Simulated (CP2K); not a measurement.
# PM6 run of C3H3BrO (SMILES BrC1=COC1)

Aim: the vertical ionisation energy of C3H3BrO at PM6, from 2 runs. 

The calculation is run with CP2K 2026.2.

7 further runs of the same task are left out: 2 that didn't finish, 5 set aside as unsound or not needed.

## (1) The system as given

C3H3BrO has 8 atoms, charge 0, and is taken as a singlet. As SMILES, `BrC1=COC1`. Geometry: relaxed at GFN2-xTB.

Bond lengths: Br1–C2 1.864 Å, C2–C3 1.337 Å, C3–O4 1.380 Å, C2–C5 1.503 Å, O4–C5 1.442 Å, C3–H6 1.071 Å, C5–H7 1.089 Å, C5–H8 1.089 Å. Some angles: Br1–C2–C3 137.7°, Br1–C2–C5 134.0°, C3–C2–C5 88.3°, C2–C3–O4 95.9°, C3–O4–C5 89.2°, C2–C5–O4 86.5°, C2–C3–H6 140.3°, O4–C3–H6 123.7°, C2–C5–H7 116.9°, C2–C5–H8 116.9°.

## (2) A single-point energy at PM6

calc.inp

```
&FORCE_EVAL
  METHOD QS
  &DFT
    # Quickstep
    &QS
      METHOD PM6
      EPS_DEFAULT 1.0E-10
      &SE
        &COULOMB
          CUTOFF [angstrom] 50
          RC_RANGE [angstrom] 0
        &END COULOMB
        &EXCHANGE
          CUTOFF [angstrom] 50
          RC_RANGE [angstrom] 0
        &END EXCHANGE
      &END SE
    &END QS
    # cluster boundary conditions
    &POISSON
      PERIODIC NONE
      POISSON_SOLVER ANALYTIC
    &END POISSON
    &SCF
      SCF_GUESS ATOMIC
      EPS_SCF 1.0E-07
      MAX_SCF 80
      &DIAGONALIZATION
        ALGORITHM STANDARD
      &END DIAGONALIZATION
      &MIXING
        METHOD DIRECT_P_MIXING
        ALPHA 0.4
      &END MIXING
    &END SCF
    &PRINT
      &MOMENTS
        PERIODIC F
        REFERENCE COM
        MAX_MOMENT 1
      &END MOMENTS
      &MO ON
        ENERGIES T
        OCCUPATION_NUMBERS T
        NDIGITS 6
        &EACH
          QS_SCF 0
        &END EACH
        ADD_LAST NUMERIC
      &END MO
      &HIRSHFELD OFF
      &END HIRSHFELD
    &END PRINT
  &END DFT
  # structure
  &SUBSYS
    # vacuum box
    &CELL
      ABC 15.5 15.3 14.7
      PERIODIC NONE
    &END CELL
    &COORD
      Br    -2.267520     0.500970     1.093600
      C     -0.564420     0.247860     0.380150
      C      0.650410     0.794110     0.501370
      O      1.272890    -0.039920    -0.404650
      C      0.015360    -0.710450    -0.621850
      H      1.153720     1.575260     1.033530
      H      0.062230    -1.758730    -0.330020
      H     -0.322670    -0.609110    -1.652140
    &END COORD
    &TOPOLOGY
      &CENTER_COORDINATES
      &END CENTER_COORDINATES
    &END TOPOLOGY
  &END SUBSYS
&END FORCE_EVAL
&GLOBAL
  PROJECT calc
  RUN_TYPE ENERGY
  PRINT_LEVEL MEDIUM
&END GLOBAL
```

Command:

```bash
OMP_NUM_THREADS=1 cp2k.psmp calc.inp > calc.out
```

The log of the run:

```text
CP2K| version string:                                       CP2K version 2026.2
[...]
 GLOBAL| Method name                                                        CP2K
[...]
 GLOBAL| Run type                                                         ENERGY
[...]
                             - Atoms:                                          8
[...]
                             - Spherical basis functions:                     28
[...]
 Number of electrons:                                                         28
[...]
     1 P_Mix/Diag. 0.40E+00    0.0     0.75285629       -28.0315561526 -2.80E+01
[...]
    19 DIIS/Diag.  0.51E-07    0.0     0.00000008       -34.0135298152  1.42E-14
  *** SCF run converged in    19 steps ***
  Core-core repulsion energy [eV]:                           1929.52678005046982
  Core Hamiltonian energy [eV]:                             -1485.40806551264563
  Two-electron integral energy [eV]:                        -2739.34786131029659
  Electronic energy [eV]:                                   -2855.08199616779439
  Total energy [eV]:                                         -925.55521611732433
  Atomic reference energy [eV]:                               926.18556023448730
  Heat of formation [kcal/mol]:                                14.53608181608312
[...]
 SE_DIPOLE| Moment [Debye]          0.08805163       0.17978422       0.13228635
 SE_DIPOLE| Derivative [a.u.]       0.00000000       0.00000000       0.00000000
 ENERGY| Total FORCE_EVAL ( QS ) energy [hartree]            -34.013529815181435
[...]
```

Run time: 0.44 s. Hardware: 1 thread of Arm Neoverse N1, shared host; peak memory 0.14 GiB.

## (3) The doublet cation

calc.inp

```
&GLOBAL
   PROJECT calc
   RUN_TYPE ENERGY
   PRINT_LEVEL MEDIUM
&END

&FORCE_EVAL
   METHOD QS
   &DFT
      CHARGE 1
      MULTIPLICITY 2
      LSD T
      &QS
         METHOD PM6
         EPS_DEFAULT 1.0E-10
         &SE
            &COULOMB
               CUTOFF [angstrom] 50
               RC_RANGE [angstrom] 0
            &END
            &EXCHANGE
               CUTOFF [angstrom] 50
               RC_RANGE [angstrom] 0
            &END
         &END
      &END
      # cluster boundary conditions
      &POISSON
         PERIODIC NONE
         POISSON_SOLVER ANALYTIC
      &END
      # self-consistent field
      &SCF
         SCF_GUESS ATOMIC
         EPS_SCF 1.0E-07
         MAX_SCF 100
         ADDED_MOS 4
         &DIAGONALIZATION
            ALGORITHM STANDARD
         &END
         &MIXING
            METHOD DIRECT_P_MIXING
            ALPHA 0.4
         &END
      &END
      &PRINT
         &MOMENTS
            PERIODIC F
            REFERENCE COM
            MAX_MOMENT 1
         &END
         &MO ON
            ENERGIES T
            OCCUPATION_NUMBERS T
            NDIGITS 6
            &EACH
               QS_SCF 0
            &END
            ADD_LAST NUMERIC
         &END
         &HIRSHFELD OFF
         &END
      &END
   &END
   &SUBSYS
      # vacuum box
      &CELL
         ABC 15.5 15.3 14.7
         PERIODIC NONE
      &END
      &COORD
         Br    -2.267520     0.500970     1.093600
         C     -0.564420     0.247860     0.380150
         C      0.650410     0.794110     0.501370
         O      1.272890    -0.039920    -0.404650
         C      0.015360    -0.710450    -0.621850
         H      1.153720     1.575260     1.033530
         H      0.062230    -1.758730    -0.330020
         H     -0.322670    -0.609110    -1.652140
      &END
      &TOPOLOGY
         &CENTER_COORDINATES
         &END
      &END
   &END
&END
```

Command:

```bash
OMP_NUM_THREADS=1 cp2k.psmp -i calc.inp -o calc.out
```

The log of the run:

```text
CP2K| version string:                                       CP2K version 2026.2
[...]
 GLOBAL| Method name                                                        CP2K
[...]
 GLOBAL| Run type                                                         ENERGY
[...]
                             - Atoms:                                          8
[...]
                             - Spherical basis functions:                     28
[...]
 Number of electrons:                                                         14
[...]
     1 P_Mix/Diag. 0.40E+00    0.0     0.36645452       -28.3494346846 -2.83E+01
[...]
    34 DIIS/Diag.  0.13E-06    0.0     0.00000007       -33.6773157606 -2.70E-13
  *** SCF run converged in    34 steps ***
  Core-core repulsion energy [eV]:                           1929.52678005046982
  Core Hamiltonian energy [eV]:                             -1439.61419088548246
  Two-electron integral energy [eV]:                        -2812.63791116973607
  Electronic energy [eV]:                                   -2845.93314647035049
  Total energy [eV]:                                         -916.40636641988078
  Atomic reference energy [eV]:                               926.18556023448730
  Heat of formation [kcal/mol]:                               225.51358458654471
[...]
 SE_DIPOLE| Moment [Debye]         -3.98063463       0.43823876       1.53721581
 SE_DIPOLE| Derivative [a.u.]       0.00000000       0.00000000       0.00000000
 ENERGY| Total FORCE_EVAL ( QS ) energy [hartree]            -33.677315760590481
[...]
```

Wall time 0.5 s (1 thread of Arm Neoverse N1, shared host); peak memory 0.14 GiB.

## (4) Summary of results

Level: PM6.

| quantity | value |
| --- | --- |
| singlet C3H3BrO: total energy | -34.01353 Eh |
| singlet C3H3BrO: dipole moment | 0.24 D |
| singlet C3H3BrO: HOMO energy | -9.52 eV |
| singlet C3H3BrO: heat of formation | 14.5 kcal/mol |
| doublet cation: total energy | -33.67732 Eh |
| doublet cation: HOMO energy (highest over α and β) | -15.92 eV |
| doublet cation: LUMO energy (lowest over α and β) | -8.72 eV |
| doublet cation: heat of formation | 225.5 kcal/mol |
| vertical ionisation energy (to the doublet cation) | 9.149 eV |

**Reading.** Removing an electron at fixed nuclei costs 9.15 eV (211 kcal/mol).
